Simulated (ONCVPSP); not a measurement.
# Ni: generating and testing an ONCV potential

Task: generate the file, and judge it by its errors in other configurations, its logarithmic derivatives, its ghosts and its cutoff.

Method: ONCVPSP 4.0.1.1 (patched build), PBEsol, scalar-relativistic.

**1. The design**

Typed settings, in words:

- element: nickel (Ni, Z = 28)
- type: optimised norm-conserving Vanderbilt (ONCV)
- frozen core: [Ne] 3s2
- valence charge: 16
- reference configuration: 3p6 3d8 4s2
- partial waves: 4s: rc 1.65 bohr, ncon 3, nbas 8, qcut 5.1 1/bohr, 2 projectors, debl 1.7 Ha; 3p: rc 0.80 bohr, ncon 4, nbas 7, qcut 8.6 1/bohr, 1 projector; 3d: rc 0.80 bohr, ncon 4, nbas 7, qcut 13.3 1/bohr, local
- local potential: the d channel
- core correction: Teter function, fcfact 2.5, rcfact 1.1

The nodes and maxima of the atom's own shells, from an earlier all-electron run, set the scale for the radii.

All-electron outer shells of the reference configuration (PBEsol, scalar-relativistic, ld1.x):

| shell | level (eV) | outermost node (bohr) | outermost maximum (bohr) |
| --- | --- | --- | --- |
| 3s | -110.78 | 0.30 | 0.64 |
| 3p | -71.25 | 0.27 | 0.65 |
| 3d | -8.90 | – | 0.63 |
| 4s | -5.66 | 0.92 | 2.24 |
| 4p | -1.19 | 1.00 | 3.14 |

**2. Generating the potential**

Ni.dat reads:

```
# ATOM AND REFERENCE CONFIGURATION
# atsym  z   nc   nv     iexc    psfile
  Ni 28.00    4    3  -116133      upf
#
#   n    l    f
    1    0    2.00
    2    0    2.00
    2    1    6.00
    3    0    2.00
    3    1    6.00
    3    2    8.00
    4    0    2.00
#
# PSEUDOPOTENTIAL AND OPTIMIZATION
# lmax
    2
#
#   l,   rc,      ep,       ncon, nbas, qcut
    0    1.65    0.00    3    8    5.10
    1    0.80    0.00    4    7    8.60
    2    0.80    0.00    4    7   13.30
#
# LOCAL POTENTIAL
# lloc, lpopt,  rc(5),   dvloc0
    2    5    0.80    0.00
#
# VANDERBILT-KLEINMAN-BYLANDER PROJECTORs
# l, nproj, debl
    0    2    1.70
    1    1    3.80
    2    0    1.30
#
# MODEL CORE CHARGE
# icmod, fcfact, rcfact
    3    2.50    1.10
#
# LOG DERIVATIVE ANALYSIS
# epsh1, epsh2, depsh
   -4.00    5.00    0.02
#
# OUTPUT GRID
# rlmax, drl
    6.00    0.01
#
# TEST CONFIGURATIONS
# ncnf
    4
# nvcnf
#   n    l    f
    3
    3    1    6.00
    3    2    8.00
    4    0    1.00
#
    3
    3    1    6.00
    3    2    8.00
    4    0    0.00
#
    3
    3    1    6.00
    3    2    7.00
    4    0    0.00
#
    3
    3    1    6.00
    3    2    7.00
    4    0    2.00
#
```

Run with:

```bash
$ oncvpsp.x < Ni.dat > Ni.out
```

The output, Ni.out (without the consistency checks and plot data):

```text
ONCVPSP  (Optimized Norm-Conservinng Vanderbilt PSeudopotential)
scalar-relativistic version 4.0.1.1, modified

#   n    l    f        energy (Ha)
    1    0    2.00    -3.0150409E+02
    2    0    2.00    -3.6045957E+01
    2    1    6.00    -3.1022624E+01
    3    0    2.00    -4.0709978E+00
    3    1    6.00    -2.6185621E+00
    3    2    8.00    -3.2709799E-01
    4    0    2.00    -2.0809704E-01

Reference configufation results
  iterations    31
  all-electron total energy (Ha)   -1.51923584D+03

Begin loop to  construct optimized pseudo wave functions
and semi-local pseudopoentials for all angular momenta

   Wellstate for l =  0  n =  5
     eigenvalue =   1.4919
     asymptotic potential =   1.9919
     half-point radius =  3.0664

Calculating optimized projector #   1

 for l=   0

    Fraction of norm inside rc  0.124015
    Optimizing pswf for qcut=   5.11 a_B^-1,  ecut=  13.05 Ha
    Residual kinetic energy error=  5.39D-05 Ha

    Energy error per electron        Cutoff
         Ha          eV             Ha
         0.01000     0.27211        3.19
         0.00100     0.02721        5.09
         0.00010     0.00272       11.34
         0.00001     0.00027       83.80

Calculating optimized projector #   2

 for l=   0

    Fraction of norm inside rc  0.182319
    Optimizing pswf for qcut=   5.11 a_B^-1,  ecut=  13.05 Ha
    Residual kinetic energy error=  4.71D-04 Ha

    Energy error per electron        Cutoff
         Ha          eV             Ha
         0.01000     0.27211        7.09
         0.00100     0.02721       10.70
         0.00010     0.00272       69.06
         0.00001     0.00027      114.68

Calculating optimized projector #   1

 for l=   1

    Fraction of norm inside rc  0.586476
    Optimizing pswf for qcut=   8.61 a_B^-1,  ecut=  37.03 Ha
    Residual kinetic energy error=  2.01D-03 Ha

    Energy error per electron        Cutoff
         Ha          eV             Ha
         0.01000     0.27211       30.30
         0.00100     0.02721       59.00
         0.00010     0.00272      205.57
         0.00001     0.00027      243.37

Calculating optimized projector #   1

 for l=   2

    Fraction of norm inside rc  0.448422
    Optimizing pswf for qcut=  13.30 a_B^-1,  ecut=  88.44 Ha
    Residual kinetic energy error=  9.18D-03 Ha

    Energy error per electron        Cutoff
         Ha          eV             Ha
         0.01000     0.27211       87.89
         0.00100     0.02721      235.87
         0.00010     0.00272      282.00
         0.00001     0.00027      391.48

Construct Vanderbilt / Kleinmman-Bylander projectors

B matrix Hermiticity error, ll=   0
   1   2    8.0463E-05

  Orthonormal projector coefficients  2.4770E+01  4.7700E+00

Model core correction analysis
  based on d2Exc/dn_idn_j

d2excae - all-electron derivatives

   -3.827555D-02   -2.886828D-02   -2.273744D-03
   -2.886851D-02   -2.659900D-02   -6.760615D-03
   -2.273618D-03   -6.759041D-03   -3.281334D-02

d2excps - pseudofunction derivatives with no core correction

   -4.439613D-02   -3.560528D-02   -1.884742D-03
   -3.560560D-02   -3.157278D-02   -6.710761D-03
   -1.884607D-03   -6.709166D-03   -3.289731D-02

rms 2nd derivative error    4.127013E-03

rmatch, rhocmatch    0.3780   60.6838

Teter function model core charge with specified parameters

d2excps - pseudofunction derivatives with core correction

   -4.343002D-02   -3.493638D-02   -1.881961D-03
   -3.493667D-02   -3.103181D-02   -6.708832D-03
   -1.881826D-03   -6.707237D-03   -3.289731D-02

rms 2nd derivative error    3.654252E-03

Pseudoatom total energy -126.662991

Diagnostic tests using Vanderbilt-Kleinman-Bylander pseudopotentials
  1 or more projectors used as specified by nproj input data

   l    rcore       rmatch      e in        delta e   norm test  slope test

   0   1.6563462   1.7066364  -0.2080970  -0.0000366   0.9998914   1.0002326
run_diag: lschvkbbe ERROR   2   1   0  60  1.49190295E+00  1.29271266E+00
   0   1.6563462   1.7066364   1.4919030  -0.1991903   0.0720942   0.0940236

   1   0.8031477   0.8275330  -2.6185621  -0.0000878   0.9999946   1.0000625

   2   0.8031477   0.8275330  -0.3270980   0.0000290   1.0000133   0.9999836

 Testing for bound ghosts
   n   l    E NL Schr. Eq   E Basis Diag.   E Cutoff

       0                       -3.678861    125.97  WARNING - GHOST(-)
   1   0       -0.208134       -0.172265    125.97

   2   1       -2.618650       -2.611901    238.61

 Testing for highly-localized positive-energy ghosts
       l    <radius>/rc     E Basis Diag.   E Cutoff

       0        0.478399        5.805590    125.97  WARNING - GHOST(+)

Test configuration 0

   n   l     f        eae           eps        diff
   1   0  2.0000 -301.50409289
   2   0  2.0000  -36.04595739
   2   1  6.0000  -31.02262425
   3   0  2.0000   -4.07099776
   3   1  6.0000   -2.61856205   -2.61864981   -8.78D-05
   3   2  8.0000   -0.32709799   -0.32706896    2.90D-05
   4   0  2.0000   -0.20809704   -0.20813363   -3.66D-05

    Total energies and differences
      AE_ref= -1.51923584D+03  AE_tst= -1.51923584D+03  dif=  0.00D+00
      PS_ref= -1.26662991D+02  PS_tst= -1.26662991D+02  dif=  2.56D-13
      PSP excitation error= -2.56D-13

Test configuration 1

   n   l     f        eae           eps        diff
   1   0  2.0000 -301.84076310
   2   0  2.0000  -36.37529413
   2   1  6.0000  -31.35257772
   3   0  2.0000   -4.40592003
   3   1  6.0000   -2.95400625   -2.95194746    2.06D-03
   3   2  8.0000   -0.65982914   -0.65835166    1.48D-03
   4   0  1.0000   -0.48425497   -0.48494522   -6.90D-04

    Total energies and differences
      AE_ref= -1.51923584D+03  AE_tst= -1.51889271D+03  dif=  3.43D-01
      PS_ref= -1.26662991D+02  PS_tst= -1.26319518D+02  dif=  3.43D-01
      PSP excitation error= -3.38D-04

Test configuration 2

   n   l     f        eae           eps        diff
   1   0  2.0000 -302.23184236
   2   0  2.0000  -36.75496809
   2   1  6.0000  -31.73320281
   3   0  2.0000   -4.79274460
   3   1  6.0000   -3.34120912   -3.33555668    5.65D-03
   3   2  8.0000   -1.04147512   -1.03747850    4.00D-03

    Total energies and differences
      AE_ref= -1.51923584D+03  AE_tst= -1.51825836D+03  dif=  9.77D-01
      PS_ref= -1.26662991D+02  PS_tst= -1.25683787D+02  dif=  9.79D-01
      PSP excitation error= -1.73D-03

Test configuration 3

   n   l     f        eae           eps        diff
   1   0  2.0000 -302.98356898
   2   0  2.0000  -37.52766068
   2   1  6.0000  -32.50392377
   3   0  2.0000   -5.52157176
   3   1  6.0000   -4.06174897   -4.05695564    4.79D-03
   3   2  7.0000   -1.72832343   -1.72355203    4.77D-03

    Total energies and differences
      AE_ref= -1.51923584D+03  AE_tst= -1.51688258D+03  dif=  2.35D+00
      PS_ref= -1.26662991D+02  PS_tst= -1.24312466D+02  dif=  2.35D+00
      PSP excitation error=  2.74D-03

Test configuration 4

   n   l     f        eae           eps        diff
   1   0  2.0000 -302.10713453
   2   0  2.0000  -36.67337754
   2   1  6.0000  -31.64776179
   3   0  2.0000   -4.66327563
   3   1  6.0000   -3.20419386   -3.21215310   -7.96D-03
   3   2  7.0000   -0.88318242   -0.88907368   -5.89D-03
   4   0  2.0000   -0.55207177   -0.54992662    2.15D-03

    Total energies and differences
      AE_ref= -1.51923584D+03  AE_tst= -1.51864233D+03  dif=  5.94D-01
      PS_ref= -1.26662991D+02  PS_tst= -1.26066938D+02  dif=  5.96D-01
      PSP excitation error= -2.54D-03
```

Run time: 3.5 s. Hardware: 1 thread of Neoverse-V1, shared host.

All-electron and pseudo partial waves u(r) = r·R(r), from the program's wave files:

```
r (bohr)    3p AE   3p PS
   0.082  -0.5239  0.0509
   0.165  -0.5818  0.1983
   0.248  -0.1513  0.4155
   0.330   0.3673  0.6554
   0.413   0.7911  0.8825
   0.495   1.0598  1.0635
   0.578   1.1924  1.1804
   0.660   1.2203  1.2160
   0.742   1.1805  1.1803
   0.825   1.0992  1.0992
   0.908   0.9970  0.9970
   0.990   0.8889  0.8889
   1.072   0.7818  0.7819
   1.155   0.6795  0.6795
   1.238   0.5858  0.5858
   1.320   0.5028  0.5028
   1.402   0.4295  0.4295
   1.485   0.3647  0.3647
   1.568   0.3086  0.3086
   1.650   0.2610  0.2610
   1.733   0.2198  0.2198
   1.815   0.1852  0.1852
   1.898   0.1554  0.1554
   1.980   0.1306  0.1306
   2.062   0.1096  0.1096
   2.145   0.0917  0.0917
```

Densities times 4π (e/bohr³); a dash where the program caps the true core:

```
r (bohr)  pseudo valence  true core  model core
   0.082            2.69          –       134.1
   0.248           31.74          –        47.2
   0.413           62.28      38.23       4.478
   0.578           50.49      11.44     0.02043
   0.742           28.64      5.656    0.001748
   0.908           14.83      2.415   0.0001444
   1.072           7.563      0.942    6.18e-06
   1.238           3.932      0.345   1.667e-07
   1.402           2.181     0.1248           0
   1.568           1.295    0.04398           0
   1.733          0.8348    0.01554           0
   1.898          0.5727   0.005489           0
   2.062          0.4122   0.001954           0
```

**3. Transferability, from the output's test configurations**

Energies count from the reference configuration 3p6 3d8 4s2; the error is all-electron less pseudo.

```csv
valence configuration,charge,ΔE all-electron (eV),error AE − PS (meV)
3p6 3d8 4s1,+1,9.337,-9.2
3p6 3d8 4s0,+2,26.598,-47
3p6 3d7 4s0,+3,64.036,+75
3p6 3d7 4s2,+1,16.150,-69
```

**4. Scattering by logarithmic derivatives**

Taken from the files of the generation run. The phase is arctan(r·R′/R) of the radial function R, unwrapped, with energies in Ha. A pole is an energy at which the radial function vanishes at the test radius. The pseudo phase is shifted by a multiple of π to meet the all-electron one at the reference energy. Levels narrower than the energy grid can be missing from the poles. The last column is the largest difference on the grid between −0.5 and +0.5 Ha.

| channel | radius (bohr) | reference (Ha) | poles AE | poles PS | window around the reference with phases within 0.05 rad (Ha) | largest difference near zero (rad) |
| --- | --- | --- | --- | --- | --- | --- |
| s | 1.68 | -0.21 | 3.96 | -3.62, 3.96 | above -3.3 | 0.000 |
| p | 0.81 | -2.62 | 3.95 | 3.96 | the whole range | 0.001 |
| d | 0.81 | -0.33 | 4.56 | none | the whole range | 0.001 |

Phases (rad) along the scan:

```
E (Ha)    d AE    d PS    s AE    s PS
 -3.98   0.550   0.577   1.556   4.183
 -3.50   0.401   0.428   1.342   1.439
 -3.02   0.217   0.242   1.274   1.292
 -2.54  -0.003   0.018   1.213   1.220
 -2.06  -0.243  -0.229   1.139   1.142
 -1.58  -0.480  -0.473   1.032   1.034
 -1.10  -0.691  -0.689   0.857   0.857
 -0.62  -0.867  -0.867   0.532   0.532
 -0.14  -1.008  -1.008  -0.046  -0.047
  0.34  -1.120  -1.119  -0.665  -0.665
  0.82  -1.210  -1.207  -1.032  -1.032
  1.30  -1.284  -1.278  -1.227  -1.227
  1.78  -1.345  -1.337  -1.342  -1.342
  2.26  -1.396  -1.386  -1.418  -1.418
  2.74  -1.441  -1.428  -1.473  -1.473
  3.22  -1.480  -1.464  -1.516  -1.516
  3.70  -1.515  -1.496  -1.553  -1.553
  4.18  -1.547  -1.524  -1.585  -1.586
  4.66  -1.577  -1.550  -1.617  -1.619
```

**5. Plane-wave cutoff and ghosts**

From the same output: the cutoffs (Ha) at which the residual kinetic energy of the hardest occupied pseudo-wave falls to 1 and 0.1 mHa per electron are 236 Ha and 282 Ha.

The program's own ghost test: GHOST(-) flagged for s at -100.1 eV; GHOST(+) flagged for s at 158.0 eV.

Cutoff (Ha) at which the first wave of each channel reaches a given error (Ha per electron):

```
  error     s      p      d
1.0e-02   3.2   30.3   87.9
3.2e-03   4.1   34.9  142.3
1.0e-03   5.1   59.0  235.9
3.2e-04   6.6  165.5  262.3
1.0e-04  11.3  205.6  282.0
3.2e-05  23.4  225.9  345.7
1.0e-05  83.8  243.4  391.5
```

**6. Summary of results**

```
                                                quantity                     value
  cutoffs for 1 and 0.1 mHa per electron, occupied waves         236 Ha and 282 Ha
                                            bound ghosts           s at -100.11 eV
                                          GHOST(+) flags               s at 158 eV
                            largest test error (AE − PS)  +75 meV, for 3p6 3d7 4s0
largest phase difference near zero energy, channels read                 0.001 rad
 rms error of d²Exc/dn², without and with the model core         4.13 and 3.65 mHa
```

It has a bound ghost (s), a state that the atom doesn't have, and that rules the file out. The worst unpolarised test, 3p6 3d7 4s0, is off by 75 meV on 64.0 eV; by total energies transferability rates as fair. That test lies far up in energy; among those under 40 eV, nearer to bonding, the largest error is 69 meV. By its cutoff, 236 Ha for the looser tolerance, it is very hard. At the looser tolerance the 3d wave is the slowest; 3p needs 59 Ha. Near zero energy the phases of the channels with partial waves agree within 0.001 rad. The pseudo curves have a pole with no partner nearby in the atom's: s at -3.62 Ha. The program also flags highly localised states, GHOST(+) (s). These are tests on the free atom; a crystal test is still owed.
